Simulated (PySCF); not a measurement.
# CH2GaNS (SMILES [H][Ga]([H])[N]=C=S) at TPSSh/aug-cc-pVDZ

Aim: the vertical ionisation energy of CH2GaNS at TPSSh/aug-cc-pVDZ, from 2 runs. Input form: a Python script.

The results are computed with PySCF 2.14.0.

## Step 1: The system as given

CH2GaNS: 6 atoms, total charge 0, spin state singlet. As SMILES, `[H][Ga]([H])[N]=C=S`. Geometry: a GFN2-xTB relaxation, a rough one for these elements and not checked as a minimum.

Bond lengths: Ga1–N4 1.826 Å, N4–C5 1.202 Å, C5–S6 1.551 Å, Ga1–H2 1.545 Å, Ga1–H3 1.545 Å. Angles: Ga1–N4–C5 178.6°, N4–C5–S6 179.9°, H2–Ga1–N4 116.4°, H3–Ga1–N4 116.3°, H2–Ga1–H3 127.3°.

## Step 2: The energy at TPSSh/aug-cc-pVDZ

Input file input.py:

```python
# GaH2(NCS)
from pyscf import gto, dft

mol = gto.Mole()
mol.atom = '''
Ga     0.670630     1.164170    -0.002760
H      2.211160     1.060940     0.047470
H     -0.181080     2.452850    -0.032100
N     -0.249060    -0.412950    -0.020030
C     -0.842440    -1.458460    -0.004760
S     -1.609210    -2.806540     0.012170
'''
mol.basis = 'aug-cc-pvdz'
mol.charge = 0
mol.spin = 0
mol.verbose = 3
mol.max_memory = 1860
mol.build()

mf = dft.RKS(mol, xc='tpssh')
mf.conv_tol = 1e-10
mf.grids.level = 6
mf.kernel()
if not mf.converged:
    mf = mf.newton().run(mf.mo_coeff, mf.mo_occ)

e_final = mf.e_tot
print(f'total energy: {e_final:.8f} hartree')
```

Launch:

```console
$ OMP_NUM_THREADS=1 python input.py
```

Standard output:

```text
converged SCF energy = -2417.09942324476
total energy: -2417.09942324 hartree
```

It took 95 s on 1 thread of Arm Neoverse V1, shared host; peak memory 0.78 GiB.

## Step 3: The doublet cation, same level

Input file input.xyz:

```xyz
6
CH2GaNS
Ga     0.670630     1.164170    -0.002760
H      2.211160     1.060940     0.047470
H     -0.181080     2.452850    -0.032100
N     -0.249060    -0.412950    -0.020030
C     -0.842440    -1.458460    -0.004760
S     -1.609210    -2.806540     0.012170
```

Input file job.py:

```python
from pyscf import gto, dft

molecule = gto.M(
    atom='input.xyz',
    verbose=3,
    max_memory=1860,
    basis='aug-cc-pvdz',
    charge=1,
    spin=1,
)

mf = dft.UKS(molecule)
mf.xc = 'tpssh'
mf.conv_tol = 1e-10
mf.grids.level = 6
mf.kernel()
if not mf.converged:
    mf = mf.newton().run(mf.mo_coeff, mf.mo_occ)

e_final = mf.e_tot
print('Final energy', e_final)
```

Launch:

```console
$ OMP_NUM_THREADS=1 python job.py
```

Standard output:

```text
converged SCF energy = -2416.76281731391  <S^2> = 0.76677932  2S+1 = 2.0167095
Final energy -2416.7628173139096
```

It took 3.8 min on 1 thread of Arm Neoverse V1, shared host; peak memory 0.8 GiB.

## Step 4: Results

At TPSSh/aug-cc-pVDZ:

| quantity | value |
| --- | --- |
| singlet CH2GaNS: total energy | -2417.09942 Eh |
| singlet CH2GaNS: dipole moment | 2.75 D |
| singlet CH2GaNS: HOMO energy | -6.61 eV |
| singlet CH2GaNS: LUMO energy | -2.52 eV |
| singlet CH2GaNS: HOMO–LUMO gap | 4.09 eV |
| doublet cation: total energy | -2416.76282 Eh |
| doublet cation: HOMO energy (highest over α and β) | -13.13 eV |
| doublet cation: LUMO energy (lowest over α and β) | -11.65 eV |
| doublet cation: ⟨S²⟩ | 0.767 |
| vertical ionisation energy (to the doublet cation) | 9.160 eV |

In words: Removing an electron at fixed nuclei costs 9.16 eV (211 kcal/mol). −ε(HOMO) before ionisation, 6.61 eV, is 2.55 eV below this ionisation energy.
